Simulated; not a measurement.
# CH3BClF: energies of removing a hydrogen from a Python script

A script is to give energies of removing a hydrogen; the system is CH3BClF.

Program: an electronic-structure code, driven from Python. Level of theory: r2SCAN0/aug-cc-pVDZ. These are calculated values, not measurements.

## (1) The structure

Bond lengths: F1–C2 1.336 Å, C2–B3 1.580 Å, B3–Cl4 1.775 Å, C2–H5 1.122 Å, C2–H6 1.118 Å, B3–H7 1.235 Å. Angles: F1–C2–B3 107.4°, F1–C2–H5 112.0°, F1–C2–H6 108.7°, B3–C2–H5 108.5°, B3–C2–H6 111.5°, H5–C2–H6 108.9°, C2–B3–Cl4 122.9°, C2–B3–H7 117.9°, Cl4–B3–H7 119.0°.

The script holds or builds the structure itself.

## (2) The code

Contents of ch3bclf_bde.py:

```python
import logging
import sys

import dft as az
from ase import Atoms

logging.basicConfig(stream=sys.stdout, format="%(name)s: %(message)s")
logger = logging.getLogger("dft_job")
logger.setLevel(logging.INFO)


def total_energy(molecule, charge=0, unpaired=0):
    calc = (
        molecule.calculation()
        .basis(gaussian="aug-cc-pVDZ")
        .functional("R2SCAN0")
    )
    if charge:
        calc = calc.charge(charge)
    if unpaired:
        calc = calc.spin("collinear", total=unpaired)
    report = calc.run().report
    if report["published_state_doubts"]:
        print("  doubts:", report["published_state_doubts"])
    return report["free_energy_ev"]

def without(molecule, index):
    rest = az.Crystal.molecule()
    for i, site in enumerate(molecule.cartesian_sites):
        if i != index:
            rest = rest.atom(site.symbol, site.position_ang)
    return rest


def main() -> None:
    atoms = Atoms(["F", "C", "B", "Cl", "H", "H", "H"], positions=[
        (-1.2808, 0.7698, 0.7181),
        (-0.0561, 0.6951, 0.1905),
        (0.2175, -0.8222, -0.1537),
        (-0.7059, -1.715, -1.3783),
        (0.0312, 1.295, -0.7532),
        (0.6801, 1.0852, 0.9361),
        (1.1752, -1.376, 0.3948),
    ])
    molecule = az.Crystal.molecule_from_ase(atoms)

    whole = total_energy(molecule, 0)
    hydrogen = total_energy(az.Crystal.molecule().atom("H", (0, 0, 0)), 0, 1)
    logger.info(f"E(molecule) = {whole:.5f} eV, E(H) = {hydrogen:.5f} eV")
    for index in [5, 6]:
        radical = total_energy(without(molecule, index), 0, 1)
        logger.info(f"H{index}: homolysis {96.485332 * (radical + hydrogen - whole):.1f} kJ/mol")
        anion = total_energy(without(molecule, index), -1)
        logger.info(f"H{index}: loss of a proton {96.485332 * (anion - whole):.1f} kJ/mol")


if __name__ == "__main__":
    main()
```

## (3) What the engine is handed

The package turns the script's settings into the engine's input (first run):

```yaml
crystal:
  periodic: [false, false, false]
  atoms:
    - { symbol: F, position_ang: [-1.2808, 0.7698, 0.7181] }
    - { symbol: C, position_ang: [-0.0561, 0.6951, 0.1905] }
    - { symbol: B, position_ang: [0.2175, -0.8222, -0.1537] }
    - { symbol: Cl, position_ang: [-0.7059, -1.715, -1.3783] }
    - { symbol: H, position_ang: [0.0312, 1.295, -0.7532] }
    - { symbol: H, position_ang: [0.6801, 1.0852, 0.9361] }
    - { symbol: H, position_ang: [1.1752, -1.376, 0.3948] }
basis:
  gaussian:
    orbitals: aug-cc-pVDZ
hamiltonian:
  xc: r2scan0
```

## (4) The run

Command:

```bash
$ python ch3bclf_bde.py
```

Standard output:

```text
dft_job: E(molecule) = -16999.01452 eV, E(H) = -13.58985 eV
dft_job: H5: homolysis 439.0 kJ/mol
dft_job: H5: loss of a proton 1709.9 kJ/mol
dft_job: H6: homolysis 429.0 kJ/mol
dft_job: H6: loss of a proton 1717.7 kJ/mol
```

Run time: 46 s. Hardware: 1 thread of Arm Neoverse V2, shared host; peak memory 0.4 GiB.

## (5) What changed from run to run

The engine's inputs for some of the other runs:

Run 4, against run 1:

```diff
@@ -9 +8,0 @@
-    - { symbol: H, position_ang: [0.6801, 1.0852, 0.9361] }
@@ -15,0 +15 @@
+total_charge: -1.0
```

Run 5, against run 1:

```diff
@@ -10 +9,0 @@
-    - { symbol: H, position_ang: [1.1752, -1.376, 0.3948] }
@@ -15,0 +15,3 @@
+magnetization:
+  spin_polarized: true
+  initial_magnetization: 1.0
```

Run 6, against run 1:

```diff
@@ -10 +9,0 @@
-    - { symbol: H, position_ang: [1.1752, -1.376, 0.3948] }
@@ -15,0 +15 @@
+total_charge: -1.0
```

## (6) What the script built

Run 6 starts from these 6 atoms:

```xyz
6

F    -1.281    0.770    0.718
C    -0.056    0.695    0.191
B     0.217   -0.822   -0.154
Cl   -0.706   -1.715   -1.378
H     0.031    1.295   -0.753
H     0.680    1.085    0.936
```

## (7) The engine's runs

One row for each of the 6 runs:

```csv
run,system,unpaired or total moment,energy (eV),<S²>,SCF cycles,CPU time (s)
1,CH3BClF,not set,-16999.0145,0.00,15,6
2,H,1,-13.5899,0.75,9,0.27
3,CH2BClF,1,-16980.8746,0.75,18,12
4,"CH2BClF, charge -1",not set,-16981.2931,0.00,21,6.6
5,CH2BClF,1,-16980.9783,0.75,21,13
6,"CH2BClF, charge -1",not set,-16981.2118,0.00,18,6.5
```

Totals carry meaning only in balanced differences at one level of theory.

## (8) What came out

| quantity | value |
| --- | --- |
| weakest bond to hydrogen among those tried (homolysis) | H6 (counted from 0), 429.0 kJ/mol |
| easiest loss of a proton among those tried | H5, 1709.9 kJ/mol |
| runs compared | 6 |

What this shows: The fragments aren't relaxed and zero-point energy is left out, so these aren't bond dissociation enthalpies. Losing a bare proton in the gas phase costs far more than homolysis, as charges must be parted. All 6 runs converged, in 9 to 21 cycles. The geometry is a force-field or estimated start, not a minimum of this method, and the basis set is short of its limit. All parts are taken at fixed geometry, without zero-point energy.
